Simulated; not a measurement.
# ClH10N2OSi3 radical (built from SMILES O.[SiH3]N[Si](Cl)N[SiH3]): search for a transition state, part 3 of 4

Gaussian basis; PBE0-D4.

## 7. Relaxing after a step of 0.30 Å one way along the mode

Input file downa/in.yaml:

```yaml
crystal:
  periodic: [false, false, false]
  atoms:
    - {symbol: Si, position_ang: [-0.296541, -1.238495, 0.204208]}
    - {symbol: N, position_ang: [-0.242024, -0.603668, -1.726663]}
    - {symbol: Si, position_ang: [-0.191505, 1.090364, -2.226151]}
    - {symbol: N, position_ang: [-0.446926, 0.307445, 0.954172]}
    - {symbol: Si, position_ang: [-0.107126, 0.707205, 2.613844]}
    - {symbol: Cl, position_ang: [-0.094495, -2.495844, 1.925006]}
    - {symbol: H, position_ang: [0.672006, -1.084319, -1.516898]}
    - {symbol: O, position_ang: [1.314499, -1.516003, -0.370508]}
    - {symbol: H, position_ang: [-0.931206, -1.141855, -2.254812]}
    - {symbol: H, position_ang: [-1.249984, 1.912768, -1.572021]}
    - {symbol: H, position_ang: [1.131931, 1.605090, -1.831382]}
    - {symbol: H, position_ang: [-0.392029, 1.162056, -3.694252]}
    - {symbol: H, position_ang: [-0.861409, 1.062229, 0.426166]}
    - {symbol: H, position_ang: [1.268957, 0.301545, 2.989324]}
    - {symbol: H, position_ang: [-0.217857, 2.190436, 2.697296]}
    - {symbol: H, position_ang: [-1.069716, 0.113445, 3.576254]}
    - {symbol: H, position_ang: [1.713626, -2.372499, -0.193685]}
basis:
  gaussian: {orbitals: def2-TZVP}
magnetization: {spin_polarized: true, initial_magnetization: 1}
hamiltonian: {xc: pbe0, dispersion: d4}
relax: {f_tol: 0.005, max_steps: 200}
```

Launch:

```console
dft run in.yaml --threads 4 --pin off --events-out ev --progress --plain --max-ram 66560MiB --backend cuda --devices 0, --max-vram 37GiB
```

The log of the run:

```text
[... 10 set-up lines as earlier in the session ...]
1973 factors; their error is unknown
mean field evaluation 1: about -41317.3432 eV, gradient 6.3e1 eV
mean field evaluation 2: about -41292.3464 eV, gradient 9.6e1 eV
mean field evaluation 4: about -41331.3761 eV, gradient 6.0e0 eV
mean field evaluation 8: about -41331.5208 eV, gradient 1.2e-1 eV
mean field evaluation 16: about -41331.6639 eV, gradient 4.8e-4 eV
mean field -41331.66392906 eV, -1518.9106337849 hartree, gradient 1.4e-5 eV, S^2 0.752302; 0 other end points of the search recorded, 0 dependent functions left out
the calculation of the forces begins
reference -41331.66397324 eV, -1518.9106354084 hartree; 46, 45 occupied and 255, 256 virtual orbitals, 1973 factors
relax step   1: F+E_penalty+E_count = -41332.13921622 eV  Δ(F+E_penalty+E_count) = +0.000e0 eV  max|allowed force component| = 1.979e0 eV/Å  Δτ_max = 0.0000 Å  (35 SCF iters, accepted)
these checks for a lower state are left out or cut short: starts, cluster_reference, orbital_swaps, neighbouring_geometries, increment
1973 factors; their error is unknown
mean field -41331.90826633 eV, -1518.9196130141 hartree, gradient 1.1e-5 eV, S^2 0.752309; 0 other end points of the search recorded, 0 dependent functions left out
the calculation of the forces begins
reference -41331.90831063 eV, -1518.9196146419 hartree; 46, 45 occupied and 255, 256 virtual orbitals, 1973 factors
relax step   2: F+E_penalty+E_count = -41332.38427248 eV  Δ(F+E_penalty+E_count) = -2.451e-1 eV  max|allowed force component| = 1.293e0 eV/Å  Δτ_max = 0.1148 Å  (35 SCF iters, accepted)
these checks for a lower state are left out or cut short: starts, cluster_reference, orbital_swaps, neighbouring_geometries, increment
1973 factors; their error is unknown
mean field evaluation 32: about -41332.1556 eV, gradient 1.7e-3 eV
mean field -41332.15561025 eV, -1518.9287027353 hartree, gradient 2.0e-5 eV, S^2 0.752263; 0 other end points of the search recorded, 0 dependent functions left out
the calculation of the forces begins
reference -41332.15565466 eV, -1518.9287043675 hartree; 46, 45 occupied and 255, 256 virtual orbitals, 1973 factors
relax step   3: F+E_penalty+E_count = -41332.63726753 eV  Δ(F+E_penalty+E_count) = -2.530e-1 eV  max|allowed force component| = 1.620e0 eV/Å  Δτ_max = 0.1906 Å  (34 SCF iters, accepted)
these checks for a lower state are left out or cut short: starts, cluster_reference, orbital_swaps, neighbouring_geometries, increment
1973 factors; their error is unknown
mean field -41332.30076512 eV, -1518.9340370786 hartree, gradient 3.6e-5 eV, S^2 0.752289; 0 other end points of the search recorded, 0 dependent functions left out
the calculation of the forces begins
reference -41332.30080990 eV, -1518.9340387240 hartree; 46, 45 occupied and 255, 256 virtual orbitals, 1973 factors
relax step   4: F+E_penalty+E_count = -41332.77619382 eV  Δ(F+E_penalty+E_count) = -1.389e-1 eV  max|allowed force component| = 1.107e0 eV/Å  Δτ_max = 0.2000 Å  (34 SCF iters, accepted)
these checks for a lower state are left out or cut short: starts, cluster_reference, orbital_swaps, neighbouring_geometries, increment
1973 factors; their error is unknown
mean field -41332.34221550 eV, -1518.9355603519 hartree, gradient 2.4e-5 eV, S^2 0.752172; 0 other end points of the search recorded, 0 dependent functions left out
the calculation of the forces begins
reference -41332.34226053 eV, -1518.9355620068 hartree; 46, 45 occupied and 255, 256 virtual orbitals, 1973 factors
relax step   5: F+E_penalty+E_count = -41332.81378025 eV  Δ(F+E_penalty+E_count) = -3.759e-2 eV  max|allowed force component| = 1.292e0 eV/Å  Δτ_max = 0.1937 Å  (34 SCF iters, accepted)
these checks for a lower state are left out or cut short: starts, cluster_reference, orbital_swaps, neighbouring_geometries, increment
1973 factors; their error is unknown
mean field -41332.38629606 eV, -1518.9371802825 hartree, gradient 2.3e-5 eV, S^2 0.752069; 0 other end points of the search recorded, 0 dependent functions left out
the calculation of the forces begins
reference -41332.38634057 eV, -1518.9371819184 hartree; 46, 45 occupied and 255, 256 virtual orbitals, 1973 factors
relax step   6: F+E_penalty+E_count = -41332.86691501 eV  Δ(F+E_penalty+E_count) = -5.313e-2 eV  max|allowed force component| = 4.913e-1 eV/Å  Δτ_max = 0.2000 Å  (34 SCF iters, accepted)
these checks for a lower state are left out or cut short: starts, cluster_reference, orbital_swaps, neighbouring_geometries, increment
1973 factors; their error is unknown
mean field -41332.38569793 eV, -1518.9371583018 hartree, gradient 3.4e-5 eV, S^2 0.752201; 0 other end points of the search recorded, 0 dependent functions left out
the calculation of the forces begins
reference -41332.38574246 eV, -1518.9371599380 hartree; 46, 45 occupied and 255, 256 virtual orbitals, 1973 factors
relax step   7: F+E_penalty+E_count = -41332.87182917 eV  Δ(F+E_penalty+E_count) = -4.914e-3 eV  max|allowed force component| = 4.016e-1 eV/Å  Δτ_max = 0.2000 Å  (34 SCF iters, accepted)
these checks for a lower state are left out or cut short: starts, cluster_reference, orbital_swaps, neighbouring_geometries, increment
1973 factors; their error is unknown
mean field evaluation 64: about -41332.1919 eV, gradient 3.8e0 eV
mean field -41332.41767932 eV, -1518.9383335960 hartree, gradient 2.0e-5 eV, S^2 0.752125; 0 other end points of the search recorded, 0 dependent functions left out
the calculation of the forces begins
reference -41332.41772381 eV, -1518.9383352312 hartree; 46, 45 occupied and 255, 256 virtual orbitals, 1973 factors
relax step   8: F+E_penalty+E_count = -41332.90289647 eV  Δ(F+E_penalty+E_count) = -3.107e-2 eV  max|allowed force component| = 1.442e-1 eV/Å  Δτ_max = 0.0972 Å  (34 SCF iters, accepted)
these checks for a lower state are left out or cut short: starts, cluster_reference, orbital_swaps, neighbouring_geometries, increment
1973 factors; their error is unknown
mean field -41332.42027011 eV, -1518.9384288058 hartree, gradient 1.2e-5 eV, S^2 0.752127; 0 other end points of the search recorded, 0 dependent functions left out
the calculation of the forces begins
reference -41332.42031456 eV, -1518.9384304395 hartree; 46, 45 occupied and 255, 256 virtual orbitals, 1973 factors
relax step   9: F+E_penalty+E_count = -41332.90541048 eV  Δ(F+E_penalty+E_count) = -2.514e-3 eV  max|allowed force component| = 1.676e-1 eV/Å  Δτ_max = 0.0336 Å  (34 SCF iters, accepted)
these checks for a lower state are left out or cut short: starts, cluster_reference, orbital_swaps, neighbouring_geometries, increment
1973 factors; their error is unknown
mean field -41332.42317184 eV, -1518.9385354426 hartree, gradient 1.4e-5 eV, S^2 0.752104; 0 other end points of the search recorded, 0 dependent functions left out
the calculation of the forces begins
reference -41332.42321616 eV, -1518.9385370712 hartree; 46, 45 occupied and 255, 256 virtual orbitals, 1973 factors
relax step  10: F+E_penalty+E_count = -41332.91143400 eV  Δ(F+E_penalty+E_count) = -6.024e-3 eV  max|allowed force component| = 8.069e-2 eV/Å  Δτ_max = 0.1263 Å  (34 SCF iters, accepted)
these checks for a lower state are left out or cut short: starts, cluster_reference, orbital_swaps, neighbouring_geometries, increment
1973 factors; their error is unknown
mean field -41332.42247093 eV, -1518.9385096844 hartree, gradient 1.3e-5 eV, S^2 0.752110; 0 other end points of the search recorded, 0 dependent functions left out
the calculation of the forces begins
reference -41332.42251518 eV, -1518.9385113107 hartree; 46, 45 occupied and 255, 256 virtual orbitals, 1973 factors
relax step  11: F+E_penalty+E_count = -41332.91409343 eV  Δ(F+E_penalty+E_count) = -2.659e-3 eV  max|allowed force component| = 2.433e-1 eV/Å  Δτ_max = 0.1371 Å  (34 SCF iters, accepted)
these checks for a lower state are left out or cut short: starts, cluster_reference, orbital_swaps, neighbouring_geometries, increment
1973 factors; their error is unknown
mean field evaluation 96: about -41332.4258 eV, gradient 2.8e-3 eV
mean field -41332.42583169 eV, -1518.9386331900 hartree, gradient 1.1e-5 eV, S^2 0.752111; 0 other end points of the search recorded, 0 dependent functions left out
the calculation of the forces begins
reference -41332.42587589 eV, -1518.9386348146 hartree; 46, 45 occupied and 255, 256 virtual orbitals, 1973 factors
relax step  12: F+E_penalty+E_count = -41332.91754339 eV  Δ(F+E_penalty+E_count) = -3.450e-3 eV  max|allowed force component| = 1.364e-1 eV/Å  Δτ_max = 0.0208 Å  (35 SCF iters, accepted)
these checks for a lower state are left out or cut short: starts, cluster_reference, orbital_swaps, neighbouring_geometries, increment
1973 factors; their error is unknown
mean field -41332.42775075 eV, -1518.9387037142 hartree, gradient 1.2e-5 eV, S^2 0.752109; 0 other end points of the search recorded, 0 dependent functions left out
the calculation of the forces begins
reference -41332.42779494 eV, -1518.9387053381 hartree; 46, 45 occupied and 255, 256 virtual orbitals, 1973 factors
relax step  13: F+E_penalty+E_count = -41332.91989598 eV  Δ(F+E_penalty+E_count) = -2.353e-3 eV  max|allowed force component| = 5.912e-2 eV/Å  Δτ_max = 0.0334 Å  (34 SCF iters, accepted)
these checks for a lower state are left out or cut short: starts, cluster_reference, orbital_swaps, neighbouring_geometries, increment
1973 factors; their error is unknown
mean field -41332.42858471 eV, -1518.9387343617 hartree, gradient 1.0e-5 eV, S^2 0.752108; 0 other end points of the search recorded, 0 dependent functions left out
the calculation of the forces begins
reference -41332.42862888 eV, -1518.9387359850 hartree; 46, 45 occupied and 255, 256 virtual orbitals, 1973 factors
relax step  14: F+E_penalty+E_count = -41332.92196449 eV  Δ(F+E_penalty+E_count) = -2.069e-3 eV  max|allowed force component| = 5.635e-2 eV/Å  Δτ_max = 0.0846 Å  (34 SCF iters, accepted)
these checks for a lower state are left out or cut short: starts, cluster_reference, orbital_swaps, neighbouring_geometries, increment
1973 factors; their error is unknown
mean field -41332.42933125 eV, -1518.9387617966 hartree, gradient 1.3e-5 eV, S^2 0.752107; 0 other end points of the search recorded, 0 dependent functions left out
the calculation of the forces begins
reference -41332.42937545 eV, -1518.9387634211 hartree; 46, 45 occupied and 255, 256 virtual orbitals, 1973 factors
relax step  15: F+E_penalty+E_count = -41332.92262146 eV  Δ(F+E_penalty+E_count) = -6.570e-4 eV  max|allowed force component| = 6.970e-2 eV/Å  Δτ_max = 0.0570 Å  (34 SCF iters, accepted)
these checks for a lower state are left out or cut short: starts, cluster_reference, orbital_swaps, neighbouring_geometries, increment
1973 factors; their error is unknown
mean field -41332.42997110 eV, -1518.9387853107 hartree, gradient 1.1e-5 eV, S^2 0.752104; 0 other end points of the search recorded, 0 dependent functions left out
the calculation of the forces begins
reference -41332.43001532 eV, -1518.9387869357 hartree; 46, 45 occupied and 255, 256 virtual orbitals, 1973 factors
relax step  16: F+E_penalty+E_count = -41332.92302500 eV  Δ(F+E_penalty+E_count) = -4.035e-4 eV  max|allowed force component| = 4.853e-2 eV/Å  Δτ_max = 0.0147 Å  (35 SCF iters, accepted)
these checks for a lower state are left out or cut short: starts, cluster_reference, orbital_swaps, neighbouring_geometries, increment
1973 factors; their error is unknown
mean field evaluation 128: about -41332.2851 eV, gradient 4.2e-3 eV
mean field -41332.42951696 eV, -1518.9387686215 hartree, gradient 1.2e-5 eV, S^2 0.752085; 0 other end points of the search recorded, 0 dependent functions left out
the calculation of the forces begins
reference -41332.42956121 eV, -1518.9387702476 hartree; 46, 45 occupied and 255, 256 virtual orbitals, 1973 factors
relax step  17: F+E_penalty+E_count = -41332.92277140 eV  Δ(F+E_penalty+E_count) = +2.536e-4 eV  max|allowed force component| = 5.161e-2 eV/Å  Δτ_max = 0.0198 Å  (35 SCF iters, rejected (line search))
these checks for a lower state are left out or cut short: starts, cluster_reference, orbital_swaps, neighbouring_geometries, increment
1973 factors; their error is unknown
mean field -41332.43021343 eV, -1518.9387942162 hartree, gradient 1.6e-5 eV, S^2 0.752098; 0 other end points of the search recorded, 0 dependent functions left out
the calculation of the forces begins
reference -41332.43025767 eV, -1518.9387958418 hartree; 46, 45 occupied and 255, 256 virtual orbitals, 1973 factors
relax step  18: F+E_penalty+E_count = -41332.92327159 eV  Δ(F+E_penalty+E_count) = -2.466e-4 eV  max|allowed force component| = 2.104e-2 eV/Å  Δτ_max = 0.0095 Å  (28 SCF iters, accepted)
these checks for a lower state are left out or cut short: starts, cluster_reference, orbital_swaps, neighbouring_geometries, increment
1973 factors; their error is unknown
mean field -41332.43075582 eV, -1518.9388141486 hartree, gradient 1.1e-5 eV, S^2 0.752095; 0 other end points of the search recorded, 0 dependent functions left out
the calculation of the forces begins
reference -41332.43080011 eV, -1518.9388157763 hartree; 46, 45 occupied and 255, 256 virtual orbitals, 1973 factors
relax step  19: F+E_penalty+E_count = -41332.92344359 eV  Δ(F+E_penalty+E_count) = -1.720e-4 eV  max|allowed force component| = 3.799e-2 eV/Å  Δτ_max = 0.0162 Å  (35 SCF iters, accepted)
these checks for a lower state are left out or cut short: starts, cluster_reference, orbital_swaps, neighbouring_geometries, increment
1973 factors; their error is unknown
mean field -41332.43110939 eV, -1518.9388271419 hartree, gradient 1.1e-5 eV, S^2 0.752093; 0 other end points of the search recorded, 0 dependent functions left out
the calculation of the forces begins
reference -41332.43115372 eV, -1518.9388287713 hartree; 46, 45 occupied and 255, 256 virtual orbitals, 1973 factors
relax step  20: F+E_penalty+E_count = -41332.92358699 eV  Δ(F+E_penalty+E_count) = -1.434e-4 eV  max|allowed force component| = 2.300e-2 eV/Å  Δτ_max = 0.0198 Å  (34 SCF iters, accepted)
these checks for a lower state are left out or cut short: starts, cluster_reference, orbital_swaps, neighbouring_geometries, increment
1973 factors; their error is unknown
mean field evaluation 160: about -41332.4317 eV, gradient 1.1e-5 eV
mean field -41332.43171786 eV, -1518.9388495029 hartree, gradient 1.1e-5 eV, S^2 0.752093; 0 other end points of the search recorded, 0 dependent functions left out
the calculation of the forces begins
reference -41332.43176227 eV, -1518.9388511350 hartree; 46, 45 occupied and 255, 256 virtual orbitals, 1973 factors
relax step  21: F+E_penalty+E_count = -41332.92373677 eV  Δ(F+E_penalty+E_count) = -1.498e-4 eV  max|allowed force component| = 1.459e-2 eV/Å  Δτ_max = 0.0310 Å  (33 SCF iters, accepted)
these checks for a lower state are left out or cut short: starts, cluster_reference, orbital_swaps, neighbouring_geometries, increment
1973 factors; their error is unknown
mean field -41332.43220442 eV, -1518.9388673837 hartree, gradient 1.1e-5 eV, S^2 0.752095; 0 other end points of the search recorded, 0 dependent functions left out
the calculation of the forces begins
reference -41332.43224887 eV, -1518.9388690170 hartree; 46, 45 occupied and 255, 256 virtual orbitals, 1973 factors
relax step  22: F+E_penalty+E_count = -41332.92383970 eV  Δ(F+E_penalty+E_count) = -1.029e-4 eV  max|allowed force component| = 1.469e-2 eV/Å  Δτ_max = 0.0213 Å  (34 SCF iters, accepted)
these checks for a lower state are left out or cut short: starts, cluster_reference, orbital_swaps, neighbouring_geometries, increment
1973 factors; their error is unknown
mean field -41332.43294213 eV, -1518.9388944939 hartree, gradient 1.1e-5 eV, S^2 0.752097; 0 other end points of the search recorded, 0 dependent functions left out
the calculation of the forces begins
reference -41332.43298661 eV, -1518.9388961286 hartree; 46, 45 occupied and 255, 256 virtual orbitals, 1973 factors
relax step  23: F+E_penalty+E_count = -41332.92394119 eV  Δ(F+E_penalty+E_count) = -1.015e-4 eV  max|allowed force component| = 2.874e-2 eV/Å  Δτ_max = 0.0376 Å  (34 SCF iters, accepted)
these checks for a lower state are left out or cut short: starts, cluster_reference, orbital_swaps, neighbouring_geometries, increment
1973 factors; their error is unknown
mean field -41332.43322676 eV, -1518.9389049540 hartree, gradient 1.1e-5 eV, S^2 0.752098; 0 other end points of the search recorded, 0 dependent functions left out
the calculation of the forces begins
reference -41332.43327124 eV, -1518.9389065887 hartree; 46, 45 occupied and 255, 256 virtual orbitals, 1973 factors
relax step  24: F+E_penalty+E_count = -41332.92400033 eV  Δ(F+E_penalty+E_count) = -5.914e-5 eV  max|allowed force component| = 1.221e-2 eV/Å  Δτ_max = 0.0191 Å  (35 SCF iters, accepted)
these checks for a lower state are left out or cut short: starts, cluster_reference, orbital_swaps, neighbouring_geometries, increment
1973 factors; their error is unknown
mean field -41332.43325014 eV, -1518.9389058132 hartree, gradient 2.2e-5 eV, S^2 0.752098; 0 other end points of the search recorded, 0 dependent functions left out
the calculation of the forces begins
reference -41332.43329461 eV, -1518.9389074475 hartree; 46, 45 occupied and 255, 256 virtual orbitals, 1973 factors
relax step  25: F+E_penalty+E_count = -41332.92403496 eV  Δ(F+E_penalty+E_count) = -3.463e-5 eV  max|allowed force component| = 5.938e-3 eV/Å  Δτ_max = 0.0062 Å  (27 SCF iters, accepted)
these checks for a lower state are left out or cut short: starts, cluster_reference, orbital_swaps, neighbouring_geometries, increment
1973 factors; their error is unknown
mean field evaluation 192: about -41332.4333 eV, gradient 1.8e-5 eV
mean field -41332.43330461 eV, -1518.9389078151 hartree, gradient 1.8e-5 eV, S^2 0.752097; 0 other end points of the search recorded, 0 dependent functions left out
the calculation of the forces begins
reference -41332.43334908 eV, -1518.9389094492 hartree; 46, 45 occupied and 255, 256 virtual orbitals, 1973 factors
relax step  26: F+E_penalty+E_count = -41332.92404580 eV  Δ(F+E_penalty+E_count) = -1.084e-5 eV  max|allowed force component| = 4.397e-3 eV/Å  Δτ_max = 0.0051 Å  (27 SCF iters, accepted)
1973 factors; their error is unknown
mean field -41332.43330461 eV, -1518.9389078151 hartree, gradient 1.9e-5 eV, S^2 0.752097; 1 other end points of the search recorded, 0 dependent functions left out
the calculation of the forces begins
reference -41332.43334908 eV, -1518.9389094492 hartree; 46, 45 occupied and 255, 256 virtual orbitals, 1973 factors
Total energy: -41332.92409027 eV, -1518.9569438552 hartree
Atom 0 at    -0.063217    -1.359583     0.257279 Å, force     0.001095     0.000374     0.000331 eV/Å
Atom 1 at    -0.556461    -0.575698    -1.793021 Å, force     0.000772     0.001438    -0.003257 eV/Å
Atom 2 at     0.043104     1.043135    -2.217659 Å, force    -0.001736    -0.004397     0.000686 eV/Å
Atom 3 at    -0.433830     0.171275     0.965753 Å, force     0.000274    -0.000312     0.003202 eV/Å
Atom 4 at    -0.243478     0.681978     2.614574 Å, force    -0.000546     0.000270    -0.001608 eV/Å
Atom 5 at     0.314674    -2.471277     2.058726 Å, force    -0.000586     0.000625     0.000480 eV/Å
Atom 6 at    -0.070069    -1.313937    -2.292936 Å, force    -0.001612     0.000686     0.001083 eV/Å
Atom 7 at     1.439178    -1.488216    -0.455611 Å, force    -0.000091     0.001130    -0.002023 eV/Å
Atom 8 at    -1.550569    -0.702737    -1.949068 Å, force     0.001739    -0.000348    -0.000202 eV/Å
Atom 9 at    -0.850300     1.998763    -1.517601 Å, force     0.000627     0.001088    -0.000077 eV/Å
Atom 10 at     1.439760     1.157004    -1.759237 Å, force    -0.000543     0.000634    -0.000374 eV/Å
Atom 11 at    -0.049913     1.285169    -3.681314 Å, force     0.000456     0.000836     0.000387 eV/Å
Atom 12 at    -0.918154     0.841087     0.387970 Å, force     0.000840    -0.001422     0.000340 eV/Å
Atom 13 at     1.154443     0.519058     3.083770 Å, force     0.000286    -0.000008     0.000006 eV/Å
Atom 14 at    -0.583834     2.133524     2.617829 Å, force     0.000064     0.000412    -0.000151 eV/Å
Atom 15 at    -1.153922    -0.005691     3.564623 Å, force    -0.000186    -0.000610     0.000117 eV/Å
Atom 16 at     2.082789    -1.913954     0.115819 Å, force    -0.000854    -0.000397     0.001059 eV/Å
Dipole moment:    -0.198397     0.356856    -1.012646 e Å
```

Run time: 68 s. Hardware: 1 × a share of an NVIDIA H100 with 4 threads of AMD EPYC 7R13, shared host.

Step by step:

| step | energy from step 1 (eV) | largest force component (eV/Å) |
| --- | --- | --- |
| 1 | 0.0000 | 1.9786 |
| 2 | -0.2451 | 1.2928 |
| 3 | -0.4981 | 1.6195 |
| 4 | -0.6370 | 1.1070 |
| 5 | -0.6746 | 1.2924 |
| 6 | -0.7277 | 0.4913 |
| 7 | -0.7326 | 0.4016 |
| 8 | -0.7637 | 0.1442 |
| 9 | -0.7662 | 0.1676 |
| 10 | -0.7722 | 0.0807 |
| 11 | -0.7749 | 0.2433 |
| 12 | -0.7783 | 0.1364 |
| 13 | -0.7807 | 0.0591 |
| 14 | -0.7827 | 0.0564 |
| 15 | -0.7834 | 0.0697 |
| 16 | -0.7838 | 0.0485 |
| 17 | -0.7836 | 0.0516 |
| 18 | -0.7841 | 0.0210 |
| 19 | -0.7842 | 0.0380 |
| 20 | -0.7844 | 0.0230 |
| 21 | -0.7845 | 0.0146 |
| 22 | -0.7846 | 0.0147 |
| 23 | -0.7847 | 0.0287 |
| 24 | -0.7848 | 0.0122 |
| 25 | -0.7848 | 0.0059 |
| 26 | -0.7848 | 0.0044 |

Close pairs (by a distance rule), those that changed most:

| bond | before (Å) | after (Å) | change (Å) |
| --- | --- | --- | --- |
| Si1–N2 | 2.033 | 2.250 | +0.216 |
| Si1–O8 | 1.733 | 1.668 | -0.065 |
| N2–H7 | 1.054 | 1.016 | -0.038 |
| N2–Si3 | 1.767 | 1.778 | +0.011 |
| Si1–Cl6 | 2.141 | 2.150 | +0.010 |
| Si3–H10 | 1.492 | 1.484 | -0.008 |
| N2–H9 | 1.022 | 1.014 | -0.007 |
| N4–Si5 | 1.741 | 1.737 | -0.004 |

(Continued in part 4 of 4.)
